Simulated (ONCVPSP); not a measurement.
# Se: generating and testing an ONCV potential

Do these settings give a usable potential? It is generated, then checked for transferability, scattering, ghosts and hardness.

The numbers are computed with ONCVPSP 4.0.1.1 (patched build) (PBE, scalar-relativistic, spin-unpolarised reference atom).

## Step 1: Starting point

The settings as typed:

* element: selenium (Se, Z = 34)
* type: optimised norm-conserving Vanderbilt (ONCV)
* frozen core: [Ne]
* valence charge: 24
* reference configuration: 3s2 3p6 3d10 4s2 4p4
* partial waves: 3s+4s: rc 1.00 bohr, ncon 4, nbas 8, qcut 15 1/bohr, 2 projectors; 3p+4p: rc 0.80 bohr, ncon 5, nbas 8, qcut 14.6 1/bohr, 2 projectors; 3d: rc 0.65 bohr, ncon 4, nbas 8, qcut 25.9 1/bohr, local
* local potential: the d channel
* core correction: not asked for

The outer shells as boxes (Hund's rule for the drawing; the calculation is spin-unpolarised):

```
[Ne] core
3s [↑↓]
3p [↑↓][↑↓][↑↓]
3d [↑↓][↑↓][↑↓][↑↓][↑↓]
4s [↑↓]
4p [↑↓][↑ ][↑ ]
```

An earlier all-electron run gives the scale for the radii.

All-electron outer shells of the reference configuration (PBE, scalar-relativistic, ld1.x):

| shell | level (eV) | outermost node (bohr) | outermost maximum (bohr) |
| --- | --- | --- | --- |
| 2s | -1607.20 | 0.06 | 0.17 |
| 2p | -1413.61 | – | 0.13 |
| 3s | -213.51 | 0.24 | 0.50 |
| 3p | -152.98 | 0.21 | 0.50 |
| 3d | -53.12 | – | 0.45 |
| 4s | -17.29 | 0.70 | 1.51 |
| 4p | -6.51 | 0.74 | 1.82 |

## Step 2: Generating the potential

File Se.dat:

```
# ATOM AND REFERENCE CONFIGURATION
# atsym  z   nc   nv     iexc    psfile
  Se 34.00    3    5        4      upf
#
#   n    l    f
    1    0    2.00
    2    0    2.00
    2    1    6.00
    3    0    2.00
    3    1    6.00
    3    2   10.00
    4    0    2.00
    4    1    4.00
#
# PSEUDOPOTENTIAL AND OPTIMIZATION
# lmax
    2
#
#   l,   rc,      ep,       ncon, nbas, qcut
    0    1.00    0.00    4    8   15.00
    1    0.80    0.00    5    8   14.60
    2    0.65    0.00    4    8   25.90
#
# LOCAL POTENTIAL
# lloc, lpopt,  rc(5),   dvloc0
    2    5    0.65    0.00
#
# VANDERBILT-KLEINMAN-BYLANDER PROJECTORs
# l, nproj, debl
    0    2    1.00
    1    2    2.50
    2    0    3.20
#
# MODEL CORE CHARGE
# icmod, fcfact, rcfact
    0    0.00    0.00
#
# LOG DERIVATIVE ANALYSIS
# epsh1, epsh2, depsh
   -9.00    5.00    0.04
#
# OUTPUT GRID
# rlmax, drl
    6.00    0.01
#
# TEST CONFIGURATIONS
# ncnf
    4
# nvcnf
#   n    l    f
    5
    3    0    2.00
    3    1    6.00
    3    2   10.00
    4    0    2.00
    4    1    3.00
#
    5
    3    0    2.00
    3    1    6.00
    3    2   10.00
    4    0    2.00
    4    1    2.00
#
    5
    3    0    2.00
    3    1    6.00
    3    2   10.00
    4    0    2.00
    4    1    1.00
#
    5
    3    0    2.00
    3    1    6.00
    3    2    9.00
    4    0    2.00
    4    1    5.00
#
```

Started as:

```sh
$ oncvpsp.x < Se.dat > Se.out
```

Output in Se.out (without the consistency checks and plot data):

```text
ONCVPSP  (Optimized Norm-Conservinng Vanderbilt PSeudopotential)
scalar-relativistic version 4.0.1.1, modified

#   n    l    f        energy (Ha)
    1    0    2.00    -4.5955541E+02
    2    0    2.00    -5.9063462E+01
    2    1    6.00    -5.1949331E+01
    3    0    2.00    -7.8464607E+00
    3    1    6.00    -5.6219110E+00
    3    2   10.00    -1.9523039E+00
    4    0    2.00    -6.3530042E-01
    4    1    4.00    -2.3929200E-01

Reference configufation results
  iterations    24
  all-electron total energy (Ha)   -2.42996348D+03

Begin loop to  construct optimized pseudo wave functions
and semi-local pseudopoentials for all angular momenta

Calculating optimized projector #   1

 for l=   0

    Fraction of norm inside rc  0.961715
    Optimizing pswf for qcut=  15.00 a_B^-1,  ecut= 112.48 Ha
    Residual kinetic energy error=  5.39D-08 Ha

    Energy error per electron        Cutoff
         Ha          eV             Ha
         0.01000     0.27211       51.96
         0.00100     0.02721       68.54
         0.00010     0.00272       81.63
         0.00001     0.00027       92.22

Calculating optimized projector #   2

 for l=   0

    Fraction of norm inside rc  0.078481
    Optimizing pswf for qcut=  15.00 a_B^-1,  ecut= 112.48 Ha
    Residual kinetic energy error=  1.03D-07 Ha

    Energy error per electron        Cutoff
         Ha          eV             Ha
         0.01000     0.27211       43.09
         0.00100     0.02721       64.63
         0.00010     0.00272       80.63
         0.00001     0.00027       93.24

Calculating optimized projector #   1

 for l=   1

    Fraction of norm inside rc  0.829438
    Optimizing pswf for qcut=  14.59 a_B^-1,  ecut= 106.45 Ha
    Residual kinetic energy error=  1.55D-04 Ha

    Energy error per electron        Cutoff
         Ha          eV             Ha
         0.01000     0.27211       53.98
         0.00100     0.02721       65.69
         0.00010     0.00272      155.82
         0.00001     0.00027      303.55

Calculating optimized projector #   2

 for l=   1

    Fraction of norm inside rc  0.029048
    Optimizing pswf for qcut=  14.59 a_B^-1,  ecut= 106.45 Ha
    Residual kinetic energy error=  2.06D-05 Ha

    Energy error per electron        Cutoff
         Ha          eV             Ha
         0.01000     0.27211       41.18
         0.00100     0.02721       55.17
         0.00010     0.00272       67.55
         0.00001     0.00027      122.55

Calculating optimized projector #   1

 for l=   2

    Fraction of norm inside rc  0.612149
    Optimizing pswf for qcut=  25.89 a_B^-1,  ecut= 335.24 Ha
    Residual kinetic energy error=  3.61D-07 Ha

    Energy error per electron        Cutoff
         Ha          eV             Ha
         0.01000     0.27211      206.09
         0.00100     0.02721      246.18
         0.00010     0.00272      277.09
         0.00001     0.00027      303.30

Construct Vanderbilt / Kleinmman-Bylander projectors

B matrix Hermiticity error, ll=   0
   1   2    1.6760E-03

  Orthonormal projector coefficients  5.8079E+01  5.5048E+00

B matrix Hermiticity error, ll=   1
   1   2    9.5532E-04

  Orthonormal projector coefficients  4.6773E+01  1.0551E+01

Pseudoatom total energy -372.569895

Diagnostic tests using Vanderbilt-Kleinman-Bylander pseudopotentials
  1 or more projectors used as specified by nproj input data

   l    rcore       rmatch      e in        delta e   norm test  slope test

   0   1.0053869   1.0359126  -7.8464607   0.0000140   1.0003402   1.0003061
   0   1.0053869   1.0359126  -0.6353004   0.0000246   1.0000829   1.0000676

   1   0.8009584   0.8252772  -5.6219110   0.0000190   1.0002937   1.0003612
   1   0.8009584   0.8252772  -0.2392920   0.0000444   1.0003006   1.0002054

   2   0.6535497   0.6733928  -1.9523039  -0.0000179   1.0000050   1.0000359

 Testing for bound ghosts
   n   l    E NL Schr. Eq   E Basis Diag.   E Cutoff

   1   0       -7.846447       -7.846382    261.68
   2   0       -0.635276       -0.514422    261.68

   2   1       -5.621892       -5.621690    472.62
   3   1       -0.239248        0.460002    472.62

 Testing for highly-localized positive-energy ghosts
       l    <radius>/rc     E Basis Diag.   E Cutoff

       0        0.321733        9.446037    261.68  WARNING - GHOST(+)

Test configuration 0

   n   l     f        eae           eps        diff
   1   0  2.0000 -459.55540933
   2   0  2.0000  -59.06346228
   2   1  6.0000  -51.94933099
   3   0  2.0000   -7.84646070   -7.84644668    1.40D-05
   3   1  6.0000   -5.62191104   -5.62189200    1.90D-05
   3   2 10.0000   -1.95230395   -1.95232187   -1.79D-05
   4   0  2.0000   -0.63530042   -0.63527582    2.46D-05
   4   1  4.0000   -0.23929200   -0.23924761    4.44D-05

    Total energies and differences
      AE_ref= -2.42996348D+03  AE_tst= -2.42996348D+03  dif=  0.00D+00
      PS_ref= -3.72569895D+02  PS_tst= -3.72569895D+02  dif=  3.41D-13
      PSP excitation error= -3.41D-13

Test configuration 1

   n   l     f        eae           eps        diff
   1   0  2.0000 -459.94626711
   2   0  2.0000  -59.45124352
   2   1  6.0000  -52.33751397
   3   0  2.0000   -8.23244357   -8.23239823    4.53D-05
   3   1  6.0000   -6.00783338   -6.00771385    1.20D-04
   3   2 10.0000   -2.33760164   -2.33759300    8.65D-06
   4   0  2.0000   -0.98705246   -0.98700948    4.30D-05
   4   1  3.0000   -0.56618812   -0.56611666    7.15D-05

    Total energies and differences
      AE_ref= -2.42996348D+03  AE_tst= -2.42956493D+03  dif=  3.99D-01
      PS_ref= -3.72569895D+02  PS_tst= -3.72171340D+02  dif=  3.99D-01
      PSP excitation error= -5.16D-06

Test configuration 2

   n   l     f        eae           eps        diff
   1   0  2.0000 -460.40626776
   2   0  2.0000  -59.90500246
   2   1  6.0000  -52.79205652
   3   0  2.0000   -8.68249154   -8.68243356    5.80D-05
   3   1  6.0000   -6.45771085   -6.45743159    2.79D-04
   3   2 10.0000   -2.78616712   -2.78615627    1.09D-05
   4   0  2.0000   -1.38307407   -1.38301379    6.03D-05
   4   1  2.0000   -0.93578866   -0.93568277    1.06D-04

    Total energies and differences
      AE_ref= -2.42996348D+03  AE_tst= -2.42881713D+03  dif=  1.15D+00
      PS_ref= -3.72569895D+02  PS_tst= -3.71423517D+02  dif=  1.15D+00
      PSP excitation error= -3.48D-05

Test configuration 3

   n   l     f        eae           eps        diff
   1   0  2.0000 -460.92534538
   2   0  2.0000  -60.41417354
   2   1  6.0000  -53.30244946
   3   0  2.0000   -9.18567668   -9.18562570    5.10D-05
   3   1  6.0000   -6.96057891   -6.96006719    5.12D-04
   3   2 10.0000   -3.28692252   -3.28693470   -1.22D-05
   4   0  2.0000   -1.81255605   -1.81247514    8.09D-05
   4   1  1.0000   -1.33821102   -1.33805553    1.55D-04

    Total energies and differences
      AE_ref= -2.42996348D+03  AE_tst= -2.42768273D+03  dif=  2.28D+00
      PS_ref= -3.72569895D+02  PS_tst= -3.70289067D+02  dif=  2.28D+00
      PSP excitation error= -8.27D-05

Test configuration 4

   n   l     f        eae           eps        diff
   1   0  2.0000 -460.07037190
   2   0  2.0000  -59.63495537
   2   1  6.0000  -52.51654875
   3   0  2.0000   -8.29030656   -8.29798734   -7.68D-03
   3   1  6.0000   -6.05702329   -6.05857562   -1.55D-03
   3   2  9.0000   -2.37552695   -2.37407554    1.45D-03
   4   0  2.0000   -0.71757610   -0.71794858   -3.72D-04
   4   1  5.0000   -0.28644494   -0.28637735    6.76D-05

    Total energies and differences
      AE_ref= -2.42996348D+03  AE_tst= -2.42806456D+03  dif=  1.90D+00
      PS_ref= -3.72569895D+02  PS_tst= -3.70671035D+02  dif=  1.90D+00
      PSP excitation error=  6.08D-05
```

It took 4.6 s on 1 thread of Neoverse-N1, shared host.

Partial waves on a coarse radial grid (AE all-electron, PS pseudo):

```tsv
r (bohr)	3p AE	3p PS	3s AE	3s PS
0.050	-0.4768	0.0381	0.1247	0.1771
0.100	-0.7563	0.1480	-0.6424	0.3552
0.150	-0.5713	0.3162	-0.7716	0.5340
0.200	-0.1399	0.5225	-0.4153	0.7111
0.250	0.3402	0.7428	0.1198	0.8814
0.300	0.7576	0.9530	0.6319	1.0375
0.350	1.0707	1.1341	1.0322	1.1711
0.400	1.2732	1.2717	1.2962	1.2736
0.450	1.3807	1.3590	1.4381	1.3393
0.500	1.4118	1.3929	1.4810	1.3645
0.550	1.3879	1.3778	1.4530	1.3505
0.600	1.3264	1.3228	1.3778	1.3016
0.650	1.2411	1.2402	1.2738	1.2242
0.700	1.1428	1.1424	1.1556	1.1270
0.750	1.0391	1.0388	1.0329	1.0185
0.800	0.9354	0.9351	0.9123	0.9062
0.850	0.8352	0.8349	0.7982	0.7960
0.900	0.7407	0.7405	0.6928	0.6922
0.950	0.6532	0.6530	0.5975	0.5973
1.000	0.5734	0.5732	0.5124	0.5122
1.050	0.5013	0.5012	0.4375	0.4373
1.100	0.4368	0.4367	0.3719	0.3718
1.150	0.3795	0.3794	0.3152	0.3151
1.200	0.3289	0.3288	0.2664	0.2663
1.250	0.2845	0.2844	0.2245	0.2244
1.300	0.2455	0.2454	0.1888	0.1887
```

## Step 3: The configuration tests of the same run

The tests as a table, with energies relative to 3s2 3p6 3d10 4s2 4p4.

| valence configuration | charge | ΔE all-electron (eV) | error AE − PS (meV) |
| --- | --- | --- | --- |
| 3s2 3p6 3d10 4s2 4p3 | +1 | 10.845 | -0.1 |
| 3s2 3p6 3d10 4s2 4p2 | +2 | 31.194 | -0.9 |
| 3s2 3p6 3d10 4s2 4p1 | +3 | 62.062 | -2.3 |
| 3s2 3p6 3d9 4s2 4p5 | 0 | 51.672 | +1.7 |

## Step 4: Logarithmic derivatives

Taken from the files of the generation run. The phase is arctan(r·R′/R) of the radial function R, unwrapped, with energies in Ha. A pole is an energy at which the radial function vanishes at the test radius. The pseudo phase is shifted by a multiple of π to meet the all-electron one at the reference energy. Levels narrower than the energy grid can be missing from the poles. The last column is the largest difference on the grid between −0.5 and +0.5 Ha.

| channel | radius (bohr) | reference (Ha) | poles AE | poles PS | window around the reference with phases within 0.05 rad (Ha) | largest difference near zero (rad) |
| --- | --- | --- | --- | --- | --- | --- |
| s | 1.02 | -0.64 | -7.01 | -7.01 | the whole range | 0.000 |
| p | 0.81 | -0.24 | -2.20 | -2.20 | the whole range | 0.000 |
| d | 0.66 | -1.95 | 4.32 | 4.58 | the whole range | 0.002 |

Phases (rad) along the scan:

```tsv
E (Ha)	d AE	d PS	s AE	s PS
-8.96	0.744	0.755	-0.059	-0.059
-8.24	0.643	0.655	-1.095	-1.095
-7.52	0.514	0.527	-1.455	-1.455
-6.80	0.350	0.363	-1.604	-1.604
-6.08	0.145	0.158	-1.690	-1.690
-5.36	-0.094	-0.084	-1.753	-1.753
-4.64	-0.347	-0.341	-1.807	-1.807
-3.92	-0.587	-0.583	-1.859	-1.859
-3.20	-0.791	-0.790	-1.913	-1.914
-2.48	-0.956	-0.956	-1.976	-1.976
-1.76	-1.086	-1.086	-2.054	-2.054
-1.04	-1.188	-1.188	-2.154	-2.154
-0.32	-1.271	-1.270	-2.293	-2.293
0.40	-1.339	-1.336	-2.493	-2.493
1.12	-1.395	-1.392	-2.782	-2.783
1.84	-1.443	-1.439	-3.161	-3.162
2.56	-1.485	-1.479	-3.549	-3.552
3.28	-1.523	-1.515	-3.857	-3.861
4.00	-1.557	-1.547	-4.071	-4.076
4.72	-1.588	-1.577	-4.217	-4.222
```

## Step 5: Convergence and ghost test

From the same output: the cutoffs (Ha) at which the residual kinetic energy of the hardest occupied pseudo-wave falls to 1 and 0.1 mHa per electron are 246 Ha and 277 Ha.

The program's own ghost test: no bound ghost flagged; GHOST(+) flagged for s at 257.0 eV.

Cutoff (Ha) at which the first wave of each channel reaches a given error (Ha per electron):

```tsv
error	s	p	d
1.0e-02	52.0	54.0	206.1
3.2e-03	60.9	59.9	226.7
1.0e-03	68.5	65.7	246.2
3.2e-04	75.4	76.4	263.1
1.0e-04	81.6	155.8	277.1
3.2e-05	87.2	271.6	291.5
1.0e-05	92.2	303.6	303.3
```

## Step 6: Results

| quantity | value |
| --- | --- |
| cutoffs for 1 and 0.1 mHa per electron, occupied waves | 246 Ha and 277 Ha |
| bound ghosts | none found |
| GHOST(+) flags | s at 257 eV |
| largest test error (AE − PS) | -2.3 meV, for 3s2 3p6 3d10 4s2 4p1 |
| largest phase difference near zero energy, channels read | 0.002 rad |

In words: The worst unpolarised test, 3s2 3p6 3d10 4s2 4p1, is off by 2.3 meV on 62.1 eV; by total energies transferability rates as very good. It counts as very hard, with 246 Ha needed at the looser tolerance. At the looser tolerance the 3d wave is the slowest; 3s needs 69 Ha. It is free of bound ghosts as far as tested. Near zero energy the phases of the channels with partial waves agree within 0.002 rad. The program also flags highly localised states, GHOST(+) (s). All of this concerns the isolated atom, not yet a solid.
